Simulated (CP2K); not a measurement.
# CH3GeN (SMILES [CH]1=[N][GeH2]1): a first try and a second

Aim: energy and forces of CH3GeN at GFN2-xTB.

The results are computed with CP2K 2026.2.

2 further runs of the same task are left out: 2 set aside as unsound or not needed.

## Step 1: Starting point

CH3GeN has 6 atoms, charge 0, and is taken as a singlet. As SMILES, `[CH]1=[N][GeH2]1`. The shape comes from a force field and isn't a relaxed structure.

Bond lengths: C1–N2 1.455 Å, C1–Ge3 1.845 Å, N2–Ge3 1.748 Å, C1–H4 1.066 Å, Ge3–H5 1.566 Å, Ge3–H6 1.573 Å. Angles: C1–N2–Ge3 69.6°, N2–C1–Ge3 62.7°, C1–Ge3–N2 47.7°, N2–C1–H4 152.3°, Ge3–C1–H4 145.0°, C1–Ge3–H5 104.2°, C1–Ge3–H6 104.4°, N2–Ge3–H5 117.2°, N2–Ge3–H6 117.3°, H5–Ge3–H6 124.5°.

## Step 2: Try one

run.inp

```
&GLOBAL
  PROJECT run
  RUN_TYPE ENERGY_FORCE
  PRINT_LEVEL MEDIUM
&END GLOBAL

&FORCE_EVAL
  METHOD QUICKSTEP
  &DFT
    CHARGE 1
    &QS
      METHOD XTB
      EPS_DEFAULT 1.0E-10
      &XTB
        GFN_TYPE TBLITE
        &TBLITE
          METHOD GFN2
        &END TBLITE
        CHECK_ATOMIC_CHARGES F
      &END XTB
    &END QS
    &POISSON
      PERIODIC NONE
      POISSON_SOLVER ANALYTIC
    &END POISSON
    &SCF
      SCF_GUESS ATOMIC
      EPS_SCF 1.0E-07
      MAX_SCF 150
      ADDED_MOS 4
      &DIAGONALIZATION
        ALGORITHM STANDARD
      &END DIAGONALIZATION
      &MIXING
        METHOD DIRECT_P_MIXING
        ALPHA 0.4
      &END MIXING
      &SMEAR ON
        METHOD FERMI_DIRAC
        ELECTRONIC_TEMPERATURE [K] 300
      &END SMEAR
    &END SCF
    &PRINT
      &MOMENTS
        PERIODIC F
        REFERENCE COM
        MAX_MOMENT 1
      &END MOMENTS
      &MO ON
        ENERGIES T
        OCCUPATION_NUMBERS T
        NDIGITS 6
        &EACH
          QS_SCF 0
        &END EACH
        ADD_LAST NUMERIC
      &END MO
      &HIRSHFELD OFF
      &END HIRSHFELD
    &END PRINT
  &END DFT
  &SUBSYS
    &CELL
      ABC 12.2 13.1 12.7
      PERIODIC NONE
    &END CELL
    &COORD
      C      0.208500    -1.003300     0.123300
      N     -1.205700    -0.758700    -0.115500
      Ge    -0.317100     0.746800    -0.129900
      H      1.038500    -1.650000     0.296100
      H      0.366500     1.161500    -1.476300
      H     -0.048700     1.439600     1.256200
    &END COORD
    &TOPOLOGY
      &CENTER_COORDINATES
      &END CENTER_COORDINATES
    &END TOPOLOGY
  &END SUBSYS
  &PRINT
    &FORCES ON
    &END FORCES
  &END PRINT
&END FORCE_EVAL
```

The run is started by

```sh
$ OMP_NUM_THREADS=1 cp2k.psmp run.inp > run.out
```

What it wrote:

```text
CP2K| version string:                                       CP2K version 2026.2
[...]
 GLOBAL| Method name                                                        CP2K
[...]
 GLOBAL| Run type                                                   ENERGY_FORCE
[...]
                             - Atoms:                                          6
[...]
                             - Spherical basis functions:                     20
[...]
 Number of electrons:                                                         15
[...]
  *** SCF run converged in    18 steps ***
[...]
  Fermi energy:                                                -0.64800842687622
[...]
 TB_DIPOLE| Moment [Debye]          2.46412441      -0.91586468       0.45164876
 TB_DIPOLE| Derivative [a.u.]       0.00000000       0.00000000       0.00000000
[...]
 ENERGY| Total FORCE_EVAL ( QS ) energy [hartree]             -7.845360359695396
 FORCES| Atomic forces [hartree/bohr]
 FORCES|   Atom     x               y               z               |f|
 FORCES|      1 -1.45269782E-01 -2.42233989E-02 -2.01826010E-02   1.48652010E-01
 FORCES|      2  1.42654419E-01 -7.50782741E-02  2.92372948E-02   1.63834825E-01
 FORCES|      3  2.16257330E-02  1.09323685E-01 -6.31406556E-03   1.11620822E-01
 FORCES|      4 -2.58636461E-03 -1.45562733E-02  1.28829642E-03   1.48402858E-02
 FORCES|      5 -9.56312862E-03  3.57206694E-03  8.33150858E-03   1.31767646E-02
 FORCES|      6 -6.86087707E-03  9.62194014E-04 -1.23604333E-02   1.41696070E-02
 FORCES| Sum     2.47198095E-16 -2.30935063E-17  1.73472348E-18
 FORCES| Total atomic force                                       2.48280522E-16
[...]
```

Wall time 0.86 s (1 thread of Intel Xeon 6975P-C (Granite Rapids), shared host); peak memory 0.19 GiB.

## Step 3: Reading the log

The run finished; that doesn't make the result usable.

The fault: the electron count doesn't fit the spin or reference typed: an even count needs an odd multiplicity, an odd count an even one. To mend it: charge 0 in place of 1. That is the species meant; for the charge typed, the multiplicity would have to change.

## Step 4: Try two

job.inp

```
&GLOBAL
 PROJECT job
 RUN_TYPE ENERGY_FORCE
 PRINT_LEVEL MEDIUM
&END GLOBAL
&FORCE_EVAL
 METHOD QUICKSTEP
 &DFT
  &QS
   METHOD XTB
   EPS_DEFAULT 1.0E-10
   &XTB
    GFN_TYPE TBLITE
    &TBLITE
     METHOD GFN2
    &END TBLITE
    CHECK_ATOMIC_CHARGES F
   &END XTB
  &END QS
  &POISSON
   PERIODIC NONE
   POISSON_SOLVER ANALYTIC
  &END POISSON
  &SCF
   SCF_GUESS ATOMIC
   EPS_SCF 1.0E-07
   MAX_SCF 150
   ADDED_MOS 4
   &DIAGONALIZATION
    ALGORITHM STANDARD
   &END DIAGONALIZATION
   &MIXING
    METHOD DIRECT_P_MIXING
    ALPHA 0.4
   &END MIXING
   &SMEAR ON
    METHOD FERMI_DIRAC
    ELECTRONIC_TEMPERATURE [K] 300
   &END SMEAR
  &END SCF
  &PRINT
   &MOMENTS
    PERIODIC F
    REFERENCE COM
    MAX_MOMENT 1
   &END MOMENTS
   &MO ON
    ENERGIES T
    OCCUPATION_NUMBERS T
    NDIGITS 6
    &EACH
     QS_SCF 0
    &END EACH
    ADD_LAST NUMERIC
   &END MO
   &HIRSHFELD OFF
   &END HIRSHFELD
  &END PRINT
 &END DFT
 &SUBSYS
  &CELL
   ABC 12.2 13.1 12.7
   PERIODIC NONE
  &END CELL
  &COORD
   C      0.208500    -1.003300     0.123300
   N     -1.205700    -0.758700    -0.115500
   Ge    -0.317100     0.746800    -0.129900
   H      1.038500    -1.650000     0.296100
   H      0.366500     1.161500    -1.476300
   H     -0.048700     1.439600     1.256200
  &END COORD
  &TOPOLOGY
   &CENTER_COORDINATES
   &END CENTER_COORDINATES
  &END TOPOLOGY
 &END SUBSYS
 &PRINT
  &FORCES ON
  &END FORCES
 &END PRINT
&END FORCE_EVAL
```

The run is started by

```sh
$ OMP_NUM_THREADS=1 cp2k.psmp -i job.inp -o job.out
```

What it wrote:

```text
CP2K| version string:                                       CP2K version 2026.2
[...]
 GLOBAL| Method name                                                        CP2K
[...]
 GLOBAL| Run type                                                   ENERGY_FORCE
[...]
                             - Atoms:                                          6
[...]
                             - Spherical basis functions:                     20
[...]
 Number of electrons:                                                         16
[...]
  *** SCF run converged in    18 steps ***
[...]
  Fermi energy:                                                -0.33707028968062
[...]
 TB_DIPOLE| Moment [Debye]          1.33059533       0.78148985       0.11130781
 TB_DIPOLE| Derivative [a.u.]       0.00000000       0.00000000       0.00000000
[...]
 ENERGY| Total FORCE_EVAL ( QS ) energy [hartree]             -8.350279826913269
 FORCES| Atomic forces [hartree/bohr]
 FORCES|   Atom     x               y               z               |f|
 FORCES|      1 -8.64576811E-02  2.72684498E-02 -1.62441352E-02   9.20997878E-02
 FORCES|      2  8.94074886E-02 -6.97443868E-02  2.03317145E-02   1.15201376E-01
 FORCES|      3  2.61495101E-02  5.80803176E-02 -5.65597398E-04   6.36980382E-02
 FORCES|      4 -1.77639373E-02 -1.82189785E-02 -5.26354695E-04   2.54512415E-02
 FORCES|      5 -8.26584918E-03  3.41408883E-03  1.64394017E-02   1.87145450E-02
 FORCES|      6 -3.06953117E-03 -7.99491023E-04 -1.94350289E-02   1.96921699E-02
 FORCES| Sum     6.28837260E-17  3.43692089E-17  1.00613962E-16
 FORCES| Total atomic force                                       1.23526413E-16
[...]
```

Wall time 0.87 s (1 thread of Intel Xeon 6975P-C (Granite Rapids), shared host); peak memory 0.19 GiB.

## Step 5: Outcome

Level: GFN2-xTB.

```
                                 quantity        value
                             total energy  -8.35028 Eh
dipole moment (from atomic charges alone)       1.55 D
                              HOMO energy     -9.98 eV
                              LUMO energy     -8.36 eV
                            HOMO–LUMO gap      1.62 eV
                 largest force on an atom   5.924 eV/Å
```

What this shows: The dipole comes from point charges on the atoms alone, without atomic dipoles, so it is partial. The largest force is 5.92 eV/Å: the shape isn't a stationary point for this species at this level.
